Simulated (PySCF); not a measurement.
# CH11NSi3: NMR shifts, electronic excitations and K edges in gas and solvents, part 2 of 2

PySCF 2.14.0. Atoms count from 0. The steps go on from the part before.

## (5) Excited states and response: wB97X-D/def2-SVPD

What the job is given:

```
{"job": {"kind": "uv", "xc": "wB97X-D", "basis": "def2-SVPD", "dynamic": true, "nstates": 6, "ntriplets": 0}, "charge": 0, "multiplicity": 1}
N     -2.879747    -0.352341    -0.558547
Si    -1.386125     0.013406     0.251871
Si     0.326808    -1.124743    -0.879609
C      1.924830    -1.139357     0.129418
Si     2.630511     0.565033     0.495842
H     -3.103823    -1.322348    -0.752292
H     -3.719088     0.157471    -0.303300
H     -1.306783    -0.364707     1.710065
H     -1.193199     1.495808     0.198358
H      0.573812    -0.485650    -2.211428
H     -0.127817    -2.531859    -1.138342
H      1.729463    -1.650483     1.087862
H      2.682576    -1.736148    -0.406473
H      3.902785     0.468351     1.276423
H      2.906830     1.300577    -0.776401
H      1.646511     1.362735     1.292884
```

Method: TDDFT wB97X-D/def2-SVPD, vertical, gas phase, core orbitals frozen in the response.

The log of the run:

```text
coarse grid: 13840 points
cycle   1  E = -967.4345850807  dE = -1.181e-01  |g| = 4.042e-01  |ddm| = 4.271e+00
cycle   2  E = -967.4483839332  dE = -1.380e-02  |g| = 3.630e-01  |ddm| = 1.180e+00
cycle   3  E = -967.4774436016  dE = -2.906e-02  |g| = 4.105e-02  |ddm| = 4.033e-01
cycle   4  E = -967.4779429056  dE = -4.993e-04  |g| = 1.529e-02  |ddm| = 1.415e-01
cycle   5  E = -967.4780050260  dE = -6.212e-05  |g| = 4.492e-03  |ddm| = 4.351e-02
cycle   6  E = -967.4780117154  dE = -6.689e-06  |g| = 8.033e-04  |ddm| = 1.646e-02
final grid: 117072 points
cycle   7  E = -967.6050014023  dE = -5.933e-05  |g| = 5.746e-03  |ddm| = 1.134e-01
cycle   8  E = -967.6050023490  dE = -9.467e-07  |g| = 5.699e-03  |ddm| = 1.563e-02
cycle   9  E = -967.6050092851  dE = -6.936e-06  |g| = 3.946e-04  |ddm| = 7.151e-03
cycle  10  E = -967.6050093497  dE = -6.455e-08  |g| = 1.887e-04  |ddm| = 1.989e-03
cycle  11  E = -967.6050093620  dE = -1.229e-08  |g| = 5.638e-05  |ddm| = 6.691e-04
cycle  12  E = -967.6050093635  dE = -1.559e-09  |g| = 1.370e-05  |ddm| = 2.384e-04
cycle  13  E = -967.6050093637  dE = -1.432e-10  |g| = 3.799e-06  |ddm| = 7.601e-05
converged SCF energy = -967.6050093637

Static polarisability (au): isotropic 105.734, principal 91.466 103.869 121.866

Singlet excitations
state   eV       nm        f      main configurations
  1   6.0039    206.5   0.00630   H->L 0.85
  2   6.8961    179.8   0.02557   H-1->L 0.68, H->L+2 0.14
  3   6.9700    177.9   0.02632   H->L+1 0.51, H->L+2 0.23, H->L+5 0.11
  4   7.3556    168.6   0.01202   H->L+2 0.44, H->L+1 0.17, H-1->L 0.13
  5   7.6895    161.2   0.10256   H->L+3 0.33, H->L+4 0.30, H-1->L+1 0.09
  6   7.7666    159.6   0.03948   H-1->L+1 0.35, H-1->L+2 0.18, H->L+3 0.09
```

Run time: 37 s. Hardware: 1 thread, shared host.

Frontier orbitals and where they lie:

```
orbital      eV                         atoms
 HOMO−3  -10.95    Si2 22 %, H9 19 %, C3 15 %
 HOMO−2  -10.56   C3 32 %, Si2 19 %, Si4 18 %
 HOMO−1   -9.99   Si1 26 %, N0 24 %, Si2 19 %
   HOMO   -9.15   N0 41 %, Si1 20 %, Si2 12 %
   LUMO    1.37   Si1 23 %, Si2 16 %, Si4 8 %
 LUMO+1    2.00  Si1 22 %, Si2 20 %, Si4 14 %
 LUMO+2    2.18  Si2 24 %, Si1 18 %, Si4 15 %
```

With each of the 6 states as a Gaussian band of 0.4 eV half-width at 1/e, the curve within the window shown has maxima at 162 nm (ε 6,000) L/(mol cm). Beyond the last state computed it falls off for lack of states. The curve at chosen wavelengths:

```
 nm  ε (L/mol/cm)
154          2640
157          4522
160          5813
163          5858
166          4909
169          3760
172          2990
175          2648
178          2465
181          2192
184          1767
187          1275
190           840
193           532
196           360
199           289
202           271
205           269
208           260
211           236
214           198
217           155
220           113
223            78
226            50
229            31
```

Ground-state properties from the same run:

```
           property  computed
  dipole moment (D)      1.45
polarisability (Å³)     15.67
 HOMO–LUMO gap (eV)     10.52
      −ε(HOMO) (eV)      9.15
C6 with itself (au)      3860
```

## (6) TDDFT and polarisability: wB97X-D/def2-SVPD in acetonitrile

Settings changed since step 5:

```diff
@@ -1,2 +1,2 @@
-{"job": {"kind": "uv", "xc": "wB97X-D", "basis": "def2-SVPD", "dynamic": true, "nstates": 6, "ntriplets": 0}, "charge": 0, "multiplicity": 1}
+{"job": {"kind": "uv", "xc": "wB97X-D", "basis": "def2-SVPD", "solvent": "acetonitrile", "nstates": 6, "ntriplets": 0}, "charge": 0, "multiplicity": 1}
 N     -2.879747    -0.352341    -0.558547
```

Method: TDDFT wB97X-D/def2-SVPD, vertical, IEF-PCM acetonitrile (non-equilibrium linear response), core orbitals frozen in the response.

The log of the run:

```text
coarse grid: 13840 points
cycle   1  E = -967.4415579646  dE = -1.245e-01  |g| = 3.970e-01  |ddm| = 4.274e+00
cycle   2  E = -967.4556758390  dE = -1.412e-02  |g| = 3.530e-01  |ddm| = 1.405e+00
cycle   3  E = -967.4831985868  dE = -2.752e-02  |g| = 3.931e-02  |ddm| = 4.095e-01
cycle   4  E = -967.4836922566  dE = -4.937e-04  |g| = 1.504e-02  |ddm| = 2.060e-01
cycle   5  E = -967.4837555623  dE = -6.331e-05  |g| = 4.191e-03  |ddm| = 6.015e-02
cycle   6  E = -967.4837621473  dE = -6.585e-06  |g| = 9.379e-04  |ddm| = 3.036e-02
final grid: 117072 points
cycle   7  E = -967.6106904287  dE = -5.953e-05  |g| = 5.840e-03  |ddm| = 1.194e-01
cycle   8  E = -967.6106916491  dE = -1.220e-06  |g| = 5.744e-03  |ddm| = 1.646e-02
cycle   9  E = -967.6106986647  dE = -7.016e-06  |g| = 3.974e-04  |ddm| = 9.090e-03
cycle  10  E = -967.6106987432  dE = -7.848e-08  |g| = 1.905e-04  |ddm| = 2.785e-03
cycle  11  E = -967.6106987568  dE = -1.362e-08  |g| = 5.963e-05  |ddm| = 1.007e-03
cycle  12  E = -967.6106987588  dE = -1.982e-09  |g| = 1.484e-05  |ddm| = 4.514e-04
cycle  13  E = -967.6106987589  dE = -1.799e-10  |g| = 3.485e-06  |ddm| = 1.816e-04
converged SCF energy = -967.6106987589

Static polarisability (au): isotropic 146.198, principal 134.793 147.947 155.854

Singlet excitations
state   eV       nm        f      main configurations
  1   6.0664    204.4   0.00848   H->L 0.86
  2   6.9146    179.3   0.02957   H-1->L 0.62, H->L+2 0.20
  3   6.9756    177.7   0.05628   H->L+1 0.36, H->L+2 0.33, H-1->L 0.11
  4   7.3317    169.1   0.02344   H->L+1 0.29, H->L+2 0.28, H->L+3 0.12
  5   7.6588    161.9   0.17875   H->L+3 0.37, H->L+4 0.33
  6   7.7565    159.8   0.03622   H-1->L+2 0.41, H-1->L+1 0.26
```

Run time: 33 s. Hardware: 1 thread, shared host.

This run: HOMO -9.09 eV, LUMO 1.49 eV; lowest singlet 6.07 eV.

## (7) Ultraviolet spectrum: wB97X-D/def2-SVPD in dichloromethane

Settings changed since step 6:

```diff
@@ -1,2 +1,2 @@
-{"job": {"kind": "uv", "xc": "wB97X-D", "basis": "def2-SVPD", "solvent": "acetonitrile", "nstates": 6, "ntriplets": 0}, "charge": 0, "multiplicity": 1}
+{"job": {"kind": "uv", "xc": "wB97X-D", "basis": "def2-SVPD", "solvent": "dichloromethane", "nstates": 6, "ntriplets": 0}, "charge": 0, "multiplicity": 1}
 N     -2.879747    -0.352341    -0.558547
```

Level: TDDFT wB97X-D/def2-SVPD, vertical, IEF-PCM dichloromethane (non-equilibrium linear response), core orbitals frozen in the response.

The log of the run:

```text
coarse grid: 13840 points
cycle   1  E = -967.4406433949  dE = -1.236e-01  |g| = 3.978e-01  |ddm| = 4.273e+00
cycle   2  E = -967.4546714037  dE = -1.403e-02  |g| = 3.542e-01  |ddm| = 1.370e+00
cycle   3  E = -967.4823679879  dE = -2.770e-02  |g| = 3.943e-02  |ddm| = 4.089e-01
cycle   4  E = -967.4828572015  dE = -4.892e-04  |g| = 1.501e-02  |ddm| = 1.921e-01
cycle   5  E = -967.4829194754  dE = -6.227e-05  |g| = 4.195e-03  |ddm| = 5.587e-02
cycle   6  E = -967.4829258679  dE = -6.392e-06  |g| = 8.991e-04  |ddm| = 2.708e-02
final grid: 117072 points
cycle   7  E = -967.6098629026  dE = -5.948e-05  |g| = 5.828e-03  |ddm| = 1.184e-01
cycle   8  E = -967.6098640794  dE = -1.177e-06  |g| = 5.740e-03  |ddm| = 1.631e-02
cycle   9  E = -967.6098710864  dE = -7.007e-06  |g| = 3.947e-04  |ddm| = 8.711e-03
cycle  10  E = -967.6098711616  dE = -7.514e-08  |g| = 1.887e-04  |ddm| = 2.598e-03
cycle  11  E = -967.6098711747  dE = -1.310e-08  |g| = 5.846e-05  |ddm| = 9.153e-04
cycle  12  E = -967.6098711765  dE = -1.842e-09  |g| = 1.436e-05  |ddm| = 3.911e-04
cycle  13  E = -967.6098711767  dE = -1.662e-10  |g| = 3.418e-06  |ddm| = 1.522e-04
converged SCF energy = -967.6098711767

Static polarisability (au): isotropic 139.338, principal 126.478 140.441 151.096

Singlet excitations
state   eV       nm        f      main configurations
  1   6.0528    204.8   0.00882   H->L 0.86
  2   6.9050    179.6   0.03414   H-1->L 0.64, H->L+2 0.18
  3   6.9646    178.0   0.05810   H->L+1 0.40, H->L+2 0.30, H->L+5 0.09
  4   7.3300    169.1   0.02591   H->L+2 0.32, H->L+1 0.27, H-1->L 0.12
  5   7.6512    162.0   0.18624   H->L+3 0.37, H->L+4 0.33
  6   7.7494    160.0   0.04027   H-1->L+2 0.36, H-1->L+1 0.31
```

Run time: 33 s. Hardware: 1 thread, shared host.

In short: HOMO -9.08 eV, LUMO 1.49 eV; lowest singlet 6.05 eV.

## (8) K-edge absorption: BHandHLYP/def2-SVPD+aug-pcX-1+pcseg-1

Settings changed since step 7:

```diff
@@ -1,2 +1,2 @@
-{"job": {"kind": "uv", "xc": "wB97X-D", "basis": "def2-SVPD", "solvent": "dichloromethane", "nstates": 6, "ntriplets": 0}, "charge": 0, "multiplicity": 1}
+{"job": {"kind": "xas", "xc": "BHandHLYP", "basis": {"default": "aug-pcX-1", "H": "pcseg-1", "Si": "def2-SVPD"}}, "charge": 0, "multiplicity": 1}
 N     -2.879747    -0.352341    -0.558547
```

With the program's defaults for keys left out, this is: core-valence-separated TDA BHandHLYP/aug-pcX-1 H:pcseg-1 Si:def2-SVPD, K edges, non-relativistic, gas phase.

The log of the run:

```text
coarse grid: 13840 points
cycle   1  E = -967.5016326701  dE = -1.229e-01  |g| = 4.016e-01  |ddm| = 3.659e+00
cycle   2  E = -967.5138958638  dE = -1.226e-02  |g| = 3.679e-01  |ddm| = 7.349e-01
cycle   3  E = -967.5428355478  dE = -2.894e-02  |g| = 4.843e-02  |ddm| = 3.428e-01
cycle   4  E = -967.5433602479  dE = -5.247e-04  |g| = 1.589e-02  |ddm| = 6.570e-02
cycle   5  E = -967.5434164079  dE = -5.616e-05  |g| = 4.390e-03  |ddm| = 1.701e-02
cycle   6  E = -967.5434216653  dE = -5.257e-06  |g| = 5.808e-04  |ddm| = 6.202e-03
final grid: 117072 points
cycle   7  E = -967.6271125997  dE = -2.198e-05  |g| = 2.438e-03  |ddm| = 1.816e-02
cycle   8  E = -967.6271126298  dE = -3.005e-08  |g| = 2.460e-03  |ddm| = 4.852e-03
cycle   9  E = -967.6271139733  dE = -1.343e-06  |g| = 1.409e-04  |ddm| = 2.175e-03
cycle  10  E = -967.6271139775  dE = -4.266e-09  |g| = 8.828e-05  |ddm| = 3.004e-04
cycle  11  E = -967.6271139795  dE = -2.010e-09  |g| = 1.783e-05  |ddm| = 1.121e-04
cycle  12  E = -967.6271139796  dE = -1.007e-10  |g| = 6.094e-06  |ddm| = 3.053e-05
converged SCF energy = -967.6271139796

C K edge
   eV          f      from atoms
  284.879   0.00052   C3
  285.583   0.02751   C3
  285.736   0.03211   C3
  285.945   0.00157   C3
  286.092   0.03536   C3
  286.555   0.00144   C3
  286.704   0.00246   C3
  286.892   0.00384   C3

N K edge
   eV          f      from atoms
  398.773   0.00443   N0
  400.020   0.03290   N0
  400.184   0.03039   N0
  400.651   0.01262   N0
  401.092   0.00676   N0
  401.321   0.00067   N0
  401.505   0.00473   N0
  401.833   0.00318   N0
```

Run time: 14 s. Hardware: 1 thread, shared host.

## (9) Comparing the runs: NMR shifts

Shifts (ppm) of some atoms, chosen among heavy atoms and hydrogens apart, means over like atoms, with basis size and wall time:

```
                             run     C3    H5   H11    N0    Si1    Si4    Si2  functions  time
   PBE0/pcSseg-1 in acetonitrile  -16.3  0.26  0.09  -1.2  -48.5  -65.8  -68.4        161  19 s
PBE0/pcSseg-1 in dichloromethane  -16.4  0.19  0.05  -1.3  -48.6  -65.9  -68.5        161  17 s
```

The continuum's effect on the ground state:

```
        solvent      ε  polarisation energy (Eh)  μ (D)
dichloromethane   8.93                   -0.0054   1.90
   acetonitrile  35.69                   -0.0064   1.98
```

## (10) Side by side: electronic excitations

Excitations and ground-state properties, with basis size and wall time:

```
                                 run  lowest singlet (eV)  brightest (eV)      f  gap (eV)  α (Å³)  μ (D)  functions  time
                   wB97X-D/def2-SVPD                 6.00            7.69  0.103     10.52   15.67   1.45        200  37 s
   wB97X-D/def2-SVPD in acetonitrile                 6.07            7.66  0.179     10.58   21.66   2.02        200  33 s
wB97X-D/def2-SVPD in dichloromethane                 6.05            7.65  0.186     10.57   20.65   1.92        200  33 s
```

The continuum's effect on the ground state:

```
        solvent      ε  polarisation energy (Eh)  μ (D)
dichloromethane   8.93                   -0.0054   1.92
   acetonitrile  35.69                   -0.0065   2.02
```

## (11) Results

This closing draws on all 2 parts.

| quantity | value |
| --- | --- |
| point group | C1 |
| rotational constants (main isotopes) | 4.58, 1.02, 0.89 GHz |
| ¹³C shifts against TMS (PBE0/pcSseg-1, acetonitrile) | -16.3 ppm |
| ¹H shifts against TMS (PBE0/pcSseg-1, acetonitrile, means over atoms taken as alike) | 4.83, 3.92, 3.79, 0.26, 0.09 ppm |
| ¹⁵N shifts against NH3 (PBE0/pcSseg-1, acetonitrile) | -1.2 ppm |
| ²⁹Si shifts against TMS (PBE0/pcSseg-1, acetonitrile) | -48.5, -65.8, -68.4 ppm |
| lowest singlet (wB97X-D/def2-SVPD) | 6.00 eV (207 nm), f = 0.006 |
| brightest single state of those computed | state 5, 7.69 eV, f = 0.103 |
| C K edge | first line 284.88 eV, strongest 286.09 eV (f = 0.035) |
| N K edge | first line 398.77 eV, strongest 400.02 eV (f = 0.033) |
| range of the shift of Si2 | -68.5 to -68.4 ppm |
| range of the lowest singlet | 6.00 to 6.07 eV |

**Reading.** Relaxing lowered the energy by 0.163 eV in 4 steps; the close pair that moved most is Si1–Si2, from 2.303 to 2.347 Å. No frequency check was run at this level, so the end point may be a saddle. At PBE0/pcSseg-1: The widest tensor belongs to Si1: span 126 ppm, with a paramagnetic part of -480 ppm. The lowest singlet, at 6.00 eV, is HOMO→LUMO 0.85 and is weak; of the 6 states computed, the strongest absorption comes from state 5 at 7.69 eV. At the C edge the strongest single line lifts a 1s electron of C3 into several orbitals, led by LUMO+5 (weight 0.15), 1.2 eV above the first line. At the N edge the strongest single line lifts a 1s electron of N0 into several orbitals, led by LUMO+8 (weight 0.33), 1.2 eV above the first line. Absolute edge energies from this method are off by several eV; spacings are better. Across the 2 runs the shift of Si2 moves most, between -68.5 (PBE0/pcSseg-1 in dichloromethane) and -68.4 ppm (PBE0/pcSseg-1 in acetonitrile). The continuum holds electrostatics alone: no hydrogen bonds to the solvent, and the gas-phase geometry is kept. The lowest singlet runs from 6.00 eV (wB97X-D/def2-SVPD) to 6.07 eV (wB97X-D/def2-SVPD in acetonitrile), while the orbital gap spans 10.52 to 10.58 eV. The lowest state need not be the same one in every run.
